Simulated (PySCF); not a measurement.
# CoCl4−: ligand-field states

Aim: compute the ligand-field states of CoCl4−.

Computed with PySCF 2.14.0 and routines of our own; the level stands in each step. Atoms count from 0.

## 1. The starting structure

5 atoms, charge -1, states of the metal's open shell are computed; geometry from: model geometry, bond lengths from ionic radii.

## 2. Ligand-field states: state-averaged CASSCF in water

What the job is given:

```
{"job": {"kind": "lf", "basis": {"metal": "x2c-TZVPall", "ligand": "x2c-SVPall"}, "nevpt": true, "solvent": "water"}, "charge": -1, "metal": "Co", "open_shell": "d6"}
Co     0.000000     0.000000     0.000000
Cl     1.270170     1.270170     1.270171
Cl    -1.270170    -1.270170     1.270171
Cl    -1.270170     1.270170    -1.270171
Cl     1.270170    -1.270170    -1.270171
```

With the program's defaults for keys left out, this is: state-averaged CASSCF of the metal d shell, SC-NEVPT2 on the averaged canonical orbitals, state-interaction spin-orbit coupling.

Command:

```bash
> OMP_NUM_THREADS=1 python lf_run.py task.json out
```

The driver reads the jobs from task.json and runs them one after another.

Output:

```text
basis functions 120, electrons 96, active (6e, 5o)
stage 1: DIIS on the effective Fock matrix, level shift 0.30
cycle   1  E = -3226.4923518122  dE = -3.226e+03  max|g| = 3.765e+00
cycle   2  E = -3232.3995613014  dE = -5.907e+00  max|g| = 1.894e+00
cycle   3  E = -3234.3636032252  dE = -1.964e+00  max|g| = 1.671e+00
cycle   4  E = -3234.1069937535  dE =  2.566e-01  max|g| = 6.123e-01
cycle   5  E = -3234.6765063286  dE = -5.695e-01  max|g| = 3.392e-01
cycle   6  E = -3233.5184211271  dE =  1.158e+00  max|g| = 9.149e-01
cycle   7  E = -3234.2030605316  dE = -6.846e-01  max|g| = 6.954e-01
cycle   8  E = -3232.5103785314  dE =  1.693e+00  max|g| = 1.507e+00
cycle   9  E = -3231.7012229476  dE =  8.092e-01  max|g| = 1.840e+00
cycle  10  E = -3232.4406378163  dE = -7.394e-01  max|g| = 1.553e+00
cycle  11  E = -3233.0544680274  dE = -6.138e-01  max|g| = 1.263e+00
cycle  12  E = -3233.5090977639  dE = -4.546e-01  max|g| = 1.035e+00
cycle  13  E = -3234.1156479498  dE = -6.066e-01  max|g| = 7.536e-01
cycle  14  E = -3234.4518180330  dE = -3.362e-01  max|g| = 6.194e-01
cycle  15  E = -3234.6536592413  dE = -2.018e-01  max|g| = 4.927e-01
stage 2: quasi-Newton rotations from the point of smallest gradient
cycle  17  E = -3234.9552036780  dE = -2.787e-01  max|g| = 1.225e-01
cycle  19  E = -3234.9917607900  dE = -3.656e-02  max|g| = 1.779e-01
cycle  20  E = -3235.0172367118  dE = -2.548e-02  max|g| = 1.208e-01
cycle  22  E = -3235.0192426788  dE = -2.006e-03  max|g| = 1.544e-01
cycle  23  E = -3235.0302726928  dE = -1.103e-02  max|g| = 1.270e-02
cycle  24  E = -3235.0305127607  dE = -2.401e-04  max|g| = 5.731e-03
cycle  25  E = -3235.0305506428  dE = -3.788e-05  max|g| = 1.402e-03
cycle  26  E = -3235.0305534100  dE = -2.767e-06  max|g| = 2.789e-04
cycle  27  E = -3235.0305536116  dE = -2.016e-07  max|g| = 5.936e-05
cycle  28  E = -3235.0305536272  dE = -1.563e-08  max|g| = 1.675e-05
cycle  29  E = -3235.0305536278  dE = -6.066e-10  max|g| = 3.981e-06
converged average energy = -3235.0305536278

 mult deg   label        CASSCF/cm-1   NEVPT2/cm-1
   5   2   5E                  0.0           0.0
   5   3   5T2              3694.4        7860.5
   3   3   3T1             18496.3       13324.6
   3   3   3T1             21901.4       19574.6
   3   2   3E              21392.7       20698.9
   3   3   3T2             22298.7       21183.8
   3   1   3A2             24558.9       22443.4
   1   3   1T2             28988.1       23621.0
   3   1   3A1             26234.6       23626.2
   1   2   1E              28998.2       24470.5
   3   3   3T1             26044.8       27571.4
   3   2   3E              28140.2       27594.4
   3   3   3T2             27011.6       28786.2
   1   1   1A1             32313.3       29310.7
   1   3   1T2             31967.6       30212.6
   3   3   3T1             29546.2       30219.5
   1   1   1A2             31996.9       30961.1
   1   3   1T1             33080.1       32068.9
   3   2   3E              35279.0       32983.0
   3   3   3T2             32655.0       35037.9
   1   2   1E              40857.1       35708.3
   3   3   3T1             32060.6       35989.8
   3   3   3T2             37555.2       36008.1
   1   2   1E              36930.2       37206.5
   1   3   1T2             36291.0       38838.3
   1   1   1A1             39885.2       40337.7
   1   3   1T2             46557.1       43825.1
   1   3   1T1             41450.4       45574.1
   1   3   1T1             50470.2       46713.0
   1   3   1T2             51430.1       47931.9
   1   1   1A2             51536.3       48795.5
   3   3   3T1             57764.8       50181.5
   1   1   1A1             47197.1       51185.3
   3   1   3A2             58803.4       52173.9
   3   3   3T2             60418.4       55288.1
   1   1   1A1             64507.1       57029.8
   3   3   3T1             62983.1       57986.4
   1   3   1T1             65460.2       58268.7
   1   2   1E              66900.5       60400.3
   1   3   1T2             71479.6       67105.6
   1   3   1T2             89390.0       76894.3
   1   2   1E              91408.9       79596.7
   1   1   1A1            116313.7       97372.5

spin-orbit levels / cm-1
      0.00  x1  5E 0.99
     19.20  x3  5E 0.99
     38.15  x2  5E 0.99
     61.34  x3  5E 1.00
     84.74  x1  5E 1.00
   7589.04  x3  5T2 1.00
   7825.88  x3  5T2 1.00
   7829.79  x2  5T2 0.99
   8150.50  x3  5T2 1.00
   8158.44  x3  5T2 0.99
   8167.69  x1  5T2 0.99
  13351.41  x3  3T1 0.99
  13374.78  x1  3T1 0.99
  13388.60  x2  3T1 0.99
  13405.11  x3  3T1 0.99
  19195.15  x3  3T1 0.99
  19214.49  x2  3T1 0.99
  20137.88  x3  3T1 0.98
  20576.24  x1  3T1 0.99
  20708.37  x3  3E 0.95
  20758.69  x3  3E 0.98
  21051.61  x1  3T2 1.00
  21063.50  x3  3T2 0.92 3E 0.03
  21202.74  x2  3T2 0.95 1E 0.03
  21397.57  x3  3T2 0.99
  22448.38  x3  3A2 0.90 1T2 0.05 3T2 0.04
```

Wall time 13 s (1 thread of Arm Neoverse V1, shared host); peak memory 0.32 GiB.

In short:

| quantity | value |
| --- | --- |
| spin-orbit constant ζ | 502 cm⁻¹ |

Powder susceptibility:

| T (K) | χT (cm³ K/mol) | μ(eff) |
| --- | --- | --- |
| 2 | 0.484 | 1.97 |
| 5 | 1.200 | 3.10 |
| 10 | 2.099 | 4.10 |
| 20 | 2.777 | 4.71 |
| 30 | 2.990 | 4.89 |
| 50 | 3.127 | 5.00 |
| 75 | 3.173 | 5.04 |
| 100 | 3.189 | 5.05 |
| 150 | 3.200 | 5.06 |
| 200 | 3.206 | 5.06 |
| 250 | 3.210 | 5.07 |
| 300 | 3.214 | 5.07 |

## 3. Ligand-field states: state-averaged CASSCF (bond length × 0.92) in water

What the job is given:

```
{"job": {"kind": "lf", "basis": {"metal": "x2c-TZVPall", "ligand": "x2c-SVPall"}, "nevpt": true, "solvent": "water", "reuse": true}, "charge": -1, "metal": "Co", "open_shell": "d6"}
Co     0.000000     0.000000     0.000000
Cl     1.168557     1.168557     1.168557
Cl    -1.168557    -1.168557     1.168557
Cl    -1.168557     1.168557    -1.168557
Cl     1.168557    -1.168557    -1.168557
```

With the program's defaults for keys left out, this is: state-averaged CASSCF of the metal d shell, SC-NEVPT2 on the averaged canonical orbitals, state-interaction spin-orbit coupling.

Output:

```text
basis functions 120, electrons 96, active (6e, 5o)
start from the orbitals of the previous structure
stage 1: DIIS on the effective Fock matrix, level shift 0.30
cycle   1  E = -3232.6008523058  dE = -3.233e+03  max|g| = 4.910e+00
cycle   2  E = -3234.2322738672  dE = -1.631e+00  max|g| = 5.237e-01
cycle   3  E = -3234.8391983772  dE = -6.069e-01  max|g| = 5.138e-01
cycle   4  E = -3234.6335924882  dE =  2.056e-01  max|g| = 5.103e-01
cycle   5  E = -3234.7415399200  dE = -1.079e-01  max|g| = 3.989e-01
cycle   6  E = -3234.9285906150  dE = -1.871e-01  max|g| = 9.330e-02
cycle   7  E = -3234.9272497581  dE =  1.341e-03  max|g| = 2.100e-01
cycle   8  E = -3234.9256547949  dE =  1.595e-03  max|g| = 1.987e-01
cycle   9  E = -3234.9341200095  dE = -8.465e-03  max|g| = 1.431e-01
cycle  10  E = -3234.9308175639  dE =  3.302e-03  max|g| = 1.455e-01
cycle  11  E = -3234.9263714365  dE =  4.446e-03  max|g| = 1.354e-01
cycle  12  E = -3234.8823935470  dE =  4.398e-02  max|g| = 1.889e-01
cycle  13  E = -3234.6210453085  dE =  2.613e-01  max|g| = 3.963e-01
cycle  14  E = -3234.1736626833  dE =  4.474e-01  max|g| = 6.095e-01
cycle  15  E = -3233.3870254879  dE =  7.866e-01  max|g| = 1.110e+00
stage 2: quasi-Newton rotations from the point of smallest gradient
cycle  17  E = -3234.9576246443  dE = -2.903e-02  max|g| = 4.998e-02
cycle  19  E = -3234.9617748342  dE = -4.150e-03  max|g| = 2.443e-02
cycle  20  E = -3234.9634931588  dE = -1.718e-03  max|g| = 2.526e-02
cycle  21  E = -3234.9640088108  dE = -5.157e-04  max|g| = 3.139e-03
cycle  22  E = -3234.9640140590  dE = -5.248e-06  max|g| = 3.529e-04
cycle  23  E = -3234.9640143870  dE = -3.280e-07  max|g| = 8.892e-05
cycle  24  E = -3234.9640144035  dE = -1.644e-08  max|g| = 1.480e-05
cycle  25  E = -3234.9640144044  dE = -9.618e-10  max|g| = 4.028e-06
converged average energy = -3234.9640144044

 mult deg   label        CASSCF/cm-1   NEVPT2/cm-1
   5   2   5E                  0.0           0.0
   3   3   3T1             15406.9        8949.7
   5   3   5T2              5658.1       10223.3
   3   3   3T1             20243.0       17858.7
   1   3   1T2             25388.3       18797.3
   3   3   3T2             20871.4       19241.9
   3   2   3E              20182.8       19252.1
   1   2   1E              25398.6       19524.5
   3   1   3A2             23397.0       21150.4
   3   1   3A1             24558.0       21701.9
   1   1   1A1             29720.2       25381.5
   3   2   3E              27157.7       26345.2
   3   3   3T1             26225.0       27910.7
   1   3   1T2             29767.1       27915.0
   1   1   1A2             30173.4       28815.1
   3   3   3T2             27397.3       29752.3
   1   3   1T1             31298.4       29919.2
   3   3   3T1             29684.8       30833.7
   3   2   3E              33948.7       32295.5
   1   2   1E              35885.3       33837.3
   3   3   3T2             36425.4       34693.2
   3   3   3T2             33459.4       35768.4
   1   2   1E              38902.0       36846.6
   3   3   3T1             34283.2       38412.7
   1   3   1T2             36321.1       39144.2
   1   1   1A1             39361.3       40273.8
   1   3   1T2             45670.9       42708.9
   1   3   1T1             42654.4       45786.2
   1   3   1T1             48732.4       46008.4
   1   3   1T2             49969.6       46890.1
   1   1   1A2             49990.8       47731.7
   3   3   3T1             54825.7       47883.8
   1   1   1A1             48498.5       48965.6
   3   1   3A2             56533.8       50143.7
   3   3   3T2             59128.8       55215.0
   1   3   1T1             62360.6       56012.5
   3   3   3T1             61428.9       56818.2
   1   2   1E              64114.9       58043.4
   1   1   1A1             62464.5       58780.1
   1   3   1T2             70493.6       66647.7
   1   3   1T2             85021.1       73041.9
   1   2   1E              87348.1       75842.0
   1   1   1A1            110599.6       92123.5

spin-orbit levels / cm-1
      0.00  x1  5E 0.99
     18.92  x3  5E 0.99
     37.51  x2  5E 0.99
     60.22  x3  5E 1.00
     83.09  x1  5E 1.00
   8942.17  x3  3T1 0.99
   8973.61  x2  3T1 0.99
   9099.01  x3  3T1 0.99
   9126.01  x1  3T1 0.99
   9980.48  x3  5T2 0.99
  10184.62  x2  5T2 0.99
  10186.82  x3  5T2 0.99
  10472.99  x3  5T2 1.00
  10473.75  x3  5T2 0.99
  10474.59  x1  5T2 0.99
  17493.79  x3  3T1 0.90 1T2 0.09
  17587.00  x2  3T1 0.98
  18325.42  x3  3T1 0.98
  18494.15  x3  1T2 0.54 3T2 0.24 3E 0.12
  18671.48  x1  3T1 0.98
  18875.75  x2  3T2 0.58 1E 0.40
  19134.01  x1  3T2 1.00
  19293.04  x3  3E 0.61 3T2 0.38
  19315.04  x3  3E 0.97
  19462.83  x3  3T2 0.97
  19724.42  x3  3T2 0.36 1T2 0.33 3E 0.27
```

Wall time 8.7 s (1 thread of Arm Neoverse V1, shared host); peak memory 0.32 GiB.

From this job:

| quantity | value |
| --- | --- |
| spin-orbit constant ζ | 473 cm⁻¹ |

Powder susceptibility:

| T (K) | χT (cm³ K/mol) | μ(eff) |
| --- | --- | --- |
| 2 | 0.476 | 1.95 |
| 20 | 2.711 | 4.66 |
| 100 | 3.121 | 5.00 |
| 300 | 3.147 | 5.02 |

## 4. Ligand-field states: state-averaged CASSCF (bond length × 0.96) in water

What the job is given:

```
{"job": {"kind": "lf", "basis": {"metal": "x2c-TZVPall", "ligand": "x2c-SVPall"}, "nevpt": true, "solvent": "water", "reuse": true}, "charge": -1, "metal": "Co", "open_shell": "d6"}
Co     0.000000     0.000000     0.000000
Cl     1.219364     1.219364     1.219364
Cl    -1.219364    -1.219364     1.219364
Cl    -1.219364     1.219364    -1.219364
Cl     1.219364    -1.219364    -1.219364
```

With the program's defaults for keys left out, this is: state-averaged CASSCF of the metal d shell, SC-NEVPT2 on the averaged canonical orbitals, state-interaction spin-orbit coupling.

Output:

```text
basis functions 120, electrons 96, active (6e, 5o)
start from the orbitals of the previous structure
stage 1: DIIS on the effective Fock matrix, level shift 0.30
cycle   1  E = -3234.2640102438  dE = -3.234e+03  max|g| = 2.988e+00
cycle   2  E = -3234.9585705950  dE = -6.946e-01  max|g| = 2.336e-01
cycle   3  E = -3234.3427429082  dE =  6.158e-01  max|g| = 4.415e-01
cycle   4  E = -3234.7572163800  dE = -4.145e-01  max|g| = 4.251e-01
cycle   5  E = -3233.6373627917  dE =  1.120e+00  max|g| = 1.030e+00
cycle   6  E = -3232.7635947919  dE =  8.738e-01  max|g| = 1.478e+00
cycle   7  E = -3232.0224190604  dE =  7.412e-01  max|g| = 1.784e+00
cycle   8  E = -3231.5213965792  dE =  5.010e-01  max|g| = 1.947e+00
cycle   9  E = -3231.4198644195  dE =  1.015e-01  max|g| = 1.943e+00
cycle  10  E = -3230.9931058190  dE =  4.268e-01  max|g| = 2.133e+00
cycle  11  E = -3230.9312225928  dE =  6.188e-02  max|g| = 1.856e+00
cycle  12  E = -3230.9501842279  dE = -1.896e-02  max|g| = 2.016e+00
cycle  13  E = -3230.9351290053  dE =  1.506e-02  max|g| = 2.167e+00
cycle  14  E = -3231.0013743771  dE = -6.625e-02  max|g| = 2.017e+00
cycle  15  E = -3232.8281976184  dE = -1.827e+00  max|g| = 1.100e+00
stage 2: quasi-Newton rotations from the point of smallest gradient
cycle  17  E = -3234.9863459892  dE = -2.778e-02  max|g| = 1.977e-01
cycle  18  E = -3235.0078611424  dE = -2.152e-02  max|g| = 7.751e-02
cycle  19  E = -3235.0109840630  dE = -3.123e-03  max|g| = 4.969e-03
cycle  20  E = -3235.0111261397  dE = -1.421e-04  max|g| = 3.069e-03
cycle  21  E = -3235.0111395647  dE = -1.342e-05  max|g| = 5.423e-04
cycle  22  E = -3235.0111402753  dE = -7.106e-07  max|g| = 1.636e-04
cycle  23  E = -3235.0111402965  dE = -2.128e-08  max|g| = 2.630e-05
cycle  24  E = -3235.0111402982  dE = -1.708e-09  max|g| = 9.559e-06
converged average energy = -3235.0111402982

 mult deg   label        CASSCF/cm-1   NEVPT2/cm-1
   5   2   5E                  0.0           0.0
   5   3   5T2              4562.5        8882.5
   3   3   3T1             17174.6       11436.8
   3   3   3T1             21204.3       18822.9
   3   2   3E              20885.5       20080.5
   3   3   3T2             21717.2       20329.3
   1   3   1T2             27445.4       21559.2
   3   1   3A2             24070.9       21896.2
   1   2   1E              27476.5       22390.5
   3   1   3A1             25519.8       22802.0
   3   2   3E              27743.2       27100.9
   1   1   1A1             31241.8       27650.4
   3   3   3T1             26148.6       27808.8
   1   3   1T2             31032.1       29239.7
   3   3   3T2             27191.4       29257.1
   1   1   1A2             31227.3       30050.3
   3   3   3T1             29607.6       30464.9
   1   3   1T1             32340.7       31156.9
   3   2   3E              34696.1       32644.9
   3   3   3T2             33043.2       35423.5
   3   3   3T2             37108.4       35442.2
   1   2   1E              39902.3       35823.7
   1   2   1E              36598.6       36116.9
   3   3   3T1             33059.5       37107.5
   1   3   1T2             36326.6       38982.7
   1   1   1A1             39676.1       40286.1
   1   3   1T2             46242.6       43458.4
   1   3   1T1             42074.1       45965.7
   1   3   1T1             49685.8       46215.5
   1   3   1T2             50789.5       47428.4
   1   1   1A2             50886.2       48327.5
   3   3   3T1             56473.4       49117.8
   1   1   1A1             48013.2       50940.1
   3   1   3A2             57852.0       51320.9
   3   3   3T2             59814.4       55195.8
   1   1   1A1             63368.1       57144.0
   1   3   1T1             64088.5       57193.7
   3   3   3T1             62316.7       57461.6
   1   2   1E              65701.2       59372.2
   1   3   1T2             71047.9       66894.7
   1   3   1T2             87492.5       75197.5
   1   2   1E              89684.5       77999.6
   1   1   1A1            113844.4       95087.0

spin-orbit levels / cm-1
      0.00  x1  5E 0.99
     18.68  x3  5E 0.99
     37.08  x2  5E 1.00
     59.51  x3  5E 1.00
     82.12  x1  5E 1.00
   8621.73  x3  5T2 1.00
   8845.59  x3  5T2 1.00
   8846.89  x2  5T2 0.99
   9153.87  x3  5T2 1.00
   9158.55  x3  5T2 0.99
   9163.67  x1  5T2 0.99
  11441.22  x3  3T1 0.99
  11474.74  x2  3T1 0.99
  11549.29  x1  3T1 0.99
  11550.45  x3  3T1 0.99
  18470.99  x3  3T1 0.98
  18503.57  x2  3T1 0.99
  19341.40  x3  3T1 0.98
  19741.60  x1  3T1 0.99
  19988.20  x3  3E 0.60 3T2 0.27 1T2 0.11
  20140.46  x3  3E 0.98
  20205.56  x1  3T2 1.00
  20222.17  x3  3T2 0.61 3E 0.36
  20293.60  x2  3T2 0.91 1E 0.08
  20545.00  x3  3T2 0.98
  21609.48  x3  1T2 0.43 3A2 0.43 3T2 0.10
```

It took 8.8 s on 1 thread of Arm Neoverse V1, shared host; peak memory 0.32 GiB.

Key values:

| quantity | value |
| --- | --- |
| spin-orbit constant ζ | 490 cm⁻¹ |

Powder susceptibility:

| T (K) | χT (cm³ K/mol) | μ(eff) |
| --- | --- | --- |
| 2 | 0.490 | 1.98 |
| 20 | 2.758 | 4.70 |
| 100 | 3.156 | 5.02 |
| 300 | 3.181 | 5.04 |

[end of part 1 of 2]
